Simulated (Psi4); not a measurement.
# MP2/def2-SVPD run of Be2H2Cl2 ((HBe-mu-Cl)2)

What is the energy change on altering one bond length of Be2H2Cl2 ((HBe-mu-Cl)2) at MP2/def2-SVPD? 

The results are computed with Psi4 1.11.

1 further run of the same task is left out (set aside as unsound or not needed).

### Step 1. The molecule

Be2H2Cl2 has 6 atoms, charge 0, and is taken as a singlet. Geometry: a GFN2-xTB relaxation, a rough one for these elements and not checked as a minimum.

Bond lengths: Be1–Cl3 1.950 Å, Cl3–Be4 1.949 Å, Be1–Cl6 1.949 Å, Be4–Cl6 1.948 Å, Be1–H2 1.280 Å, Be4–H5 1.281 Å. Angles: Be1–Cl3–Be4 82.0°, Cl3–Be1–Cl6 97.9°, Cl3–Be4–Cl6 98.0°, Be1–Cl6–Be4 82.1°, H2–Be1–Cl3 131.0°, H2–Be1–Cl6 131.0°, Cl3–Be4–H5 131.0°, H5–Be4–Cl6 131.0°.

### Step 2. The energy at MP2/def2-SVPD

be2cl2h2.xyz

```xyz
6
Be2Cl2H2
Be     0.611790    -0.367400    -1.061810
H      1.216990    -0.737200    -2.127530
Cl    -0.222800     1.329580    -0.587390
Be    -0.611030     0.367180     1.061790
H     -1.217840     0.736630     2.127150
Cl     0.222890    -1.328790     0.587790
```

job.py

```python
import psi4

psi4.set_memory('1600 MB')
psi4.set_num_threads(1)
psi4.set_output_file('run.log', False)

with open('be2cl2h2.xyz') as f:
    atoms = ''.join(f.readlines()[2:])
geom = psi4.geometry('0 1\n' + atoms + 'symmetry c1')

psi4.set_options({
    'basis': 'def2-SVPD',
    'puream': True,
    'e_convergence': 1e-09,
    'd_convergence': 1e-08,
    'scf_type': 'pk',
    'num_frozen_docc': 10,
    'mp2_type': 'conv',
})

result, w = psi4.energy("mp2", molecule=geom, return_wfn=True)
print('E =', round(result, 9))
```

The run is started by

```
python job.py
```

run.log, cut to the lines that bear on the results:

```text
[...]
  Running in c1 symmetry.
[...]
  Nuclear repulsion =  145.881261006872592
[...]
  Multiplicity = 1
[...]
  Nalpha       = 22
  Nbeta        = 22
[...]
    Number of basis functions: 94
[...]
   @RHF iter   1:  -949.24840689046607   -5.02360e-01   1.83502e-03 ADIIS/DIIS
[...]
   @RHF iter   9:  -949.26613699320194   -8.18545e-12   2.62915e-09 DIIS
[...]
    Orbital Energies [Eh]
    ---------------------
    Doubly Occupied:
       1A   -104.841033     2A   -104.840934     3A    -10.605347
       4A    -10.605228     5A     -8.079073     6A     -8.078954
       7A     -8.078632     8A     -8.078513     9A     -8.077403
      10A     -8.077287    11A     -4.729523    12A     -4.729418
      13A     -1.168508    14A     -1.126833    15A     -0.641821
      16A     -0.604086    17A     -0.567786    18A     -0.546771
      19A     -0.512111    20A     -0.504846    21A     -0.471100
      22A     -0.440878
[...]
  @RHF Final Energy:  -949.26613699320194
   => Energetics <=
    Nuclear Repulsion Energy =            145.8812610068725917
    One-Electron Energy =               -1599.4826272823020190
    Two-Electron Energy =                 504.3352292822274876
    Total Energy =                       -949.2661369932019397
[...]
 Multipole Moments:
 ------------------------------------------------------------------------------------
     Multipole            Electronic (a.u.)      Nuclear  (a.u.)        Total (a.u.)
 ------------------------------------------------------------------------------------
 L = 1.  Multiply by 2.5417464519 to convert [e a0] to [Debye]
 Dipole X            :          0.0034039           -0.0014163            0.0019876
 Dipole Y            :         -0.0006983           -0.0005265           -0.0012248
 Dipole Z            :          0.0001982           -0.0004245           -0.0002263
 Magnitude           :                                                    0.0023456
[...]
	SCS-MP2 Total Energy (a.u.)        :  -949.63577863022510
	SOS-MP2 Total Energy (a.u.)        :  -949.60518517647165
	SCSN-MP2 Total Energy (a.u.)       :  -949.42767042902062
[...]
	SOS-PI-MP2 Total Energy (a.u.)     :  -949.66169320701658
[...]
	MP2 Total Energy (a.u.)            :  -949.64045750718731
[...]
```

The script printed:

```text
E = -949.640457507
```

It took 4.8 s on 1 thread of Intel Xeon 6975P-C (Granite Rapids), shared host; peak memory 0.51 GiB.

### Step 3. The distorted shape

be2cl2h2.inp

```
memory 1.6 GB

molecule {
  Be
  H 1 1.280148
  Cl 1 1.949707 2 131.02343
  Be 3 1.94852 1 82.02997 2 179.54369
  H 4 1.4726 3 131.00188 1 179.64141
  Cl 4 1.948439 5 131.02207 3 179.53306
  units angstrom
  symmetry c1
}

set {
  basis           def2-SVPD
  puream          true
  e_convergence   1e-09
  d_convergence   1e-08
  scf_type        pk
  num_frozen_docc 10
  mp2_type        conv
}

result, w = energy('mp2', return_wfn=True)
```

The run is started by

```
psi4 -n 1 be2cl2h2.inp be2cl2h2.out
```

be2cl2h2.out, cut to the lines that bear on the results:

```text
[...]
  Running in c1 symmetry.
[...]
  Nuclear repulsion =  145.307249329684936
[...]
  Multiplicity = 1
[...]
  Nalpha       = 22
  Nbeta        = 22
[...]
    Number of basis functions: 94
[...]
   @RHF iter   1:  -949.24387518519484   -5.17420e-01   1.82530e-03 ADIIS/DIIS
[...]
   @RHF iter   9:  -949.26174803351626   -6.93490e-12   5.28353e-09 DIIS
[...]
    Orbital Energies [Eh]
    ---------------------
    Doubly Occupied:
       1A   -104.845120     2A   -104.845021     3A    -10.609391
       4A    -10.609273     5A     -8.083115     6A     -8.082997
       7A     -8.082673     8A     -8.082555     9A     -8.081425
      10A     -8.081309    11A     -4.750803    12A     -4.732391
      13A     -1.172588    14A     -1.130736    15A     -0.645801
      16A     -0.605996    17A     -0.571732    18A     -0.550446
      19A     -0.515921    20A     -0.508361    21A     -0.463626
      22A     -0.422797
[...]
  @RHF Final Energy:  -949.26174803351626
   => Energetics <=
    Nuclear Repulsion Energy =            145.3072493296849359
    One-Electron Energy =               -1598.1898389655498249
    Two-Electron Energy =                 503.6208416023486620
    Total Energy =                       -949.2617480335161417
[...]
 Multipole Moments:
 ------------------------------------------------------------------------------------
     Multipole            Electronic (a.u.)      Nuclear  (a.u.)        Total (a.u.)
 ------------------------------------------------------------------------------------
 L = 1.  Multiply by 2.5417464519 to convert [e a0] to [Debye]
 Dipole X            :         -0.0035341            0.0017949           -0.0017393
 Dipole Y            :         -0.0012367           -0.0000719           -0.0013086
 Dipole Z            :          0.3480970           -0.1842636            0.1638334
 Magnitude           :                                                    0.1638478
[...]
	SCS-MP2 Total Energy (a.u.)        :  -949.63108821673643
	SOS-MP2 Total Energy (a.u.)        :  -949.62876858528693
	SCSN-MP2 Total Energy (a.u.)       :  -949.42306249628848
[...]
	SOS-PI-MP2 Total Energy (a.u.)     :  -949.65700093542318
[...]
	MP2 Total Energy (a.u.)            :  -949.63572747963531
[...]
```

Wall time 4.8 s (1 thread of Intel Xeon 6975P-C (Granite Rapids), shared host); peak memory 0.5 GiB.

### Step 4. Summary of results

At MP2/def2-SVPD, 10 core orbitals frozen:

| quantity | value |
| --- | --- |
| first shape: total energy | -949.64046 Eh |
| first shape: HOMO energy (Hartree–Fock orbitals) | -12.00 eV |
| first shape: LUMO energy (Hartree–Fock orbitals) | 1.42 eV |
| first shape: HOMO–LUMO gap (Hartree–Fock orbitals) | 13.41 eV |
| first shape: correlation energy (10 core orbitals frozen) | -374.3 mEh |
| distorted shape: total energy | -949.63573 Eh |
| distorted shape: HOMO energy (Hartree–Fock orbitals) | -11.50 eV |
| distorted shape: LUMO energy (Hartree–Fock orbitals) | 1.39 eV |
| distorted shape: HOMO–LUMO gap (Hartree–Fock orbitals) | 12.90 eV |
| distorted shape: correlation energy (10 core orbitals frozen) | -374.0 mEh |
| energy change with the Be4–H5 bond stretched from 1.281 to 1.473 Å | 0.129 eV |

With the Be4–H5 bond stretched from 1.281 to 1.473 Å the energy rises by 0.13 eV (12.4 kJ/mol). The first shape isn't relaxed at this level, so the change isn't measured from a minimum.
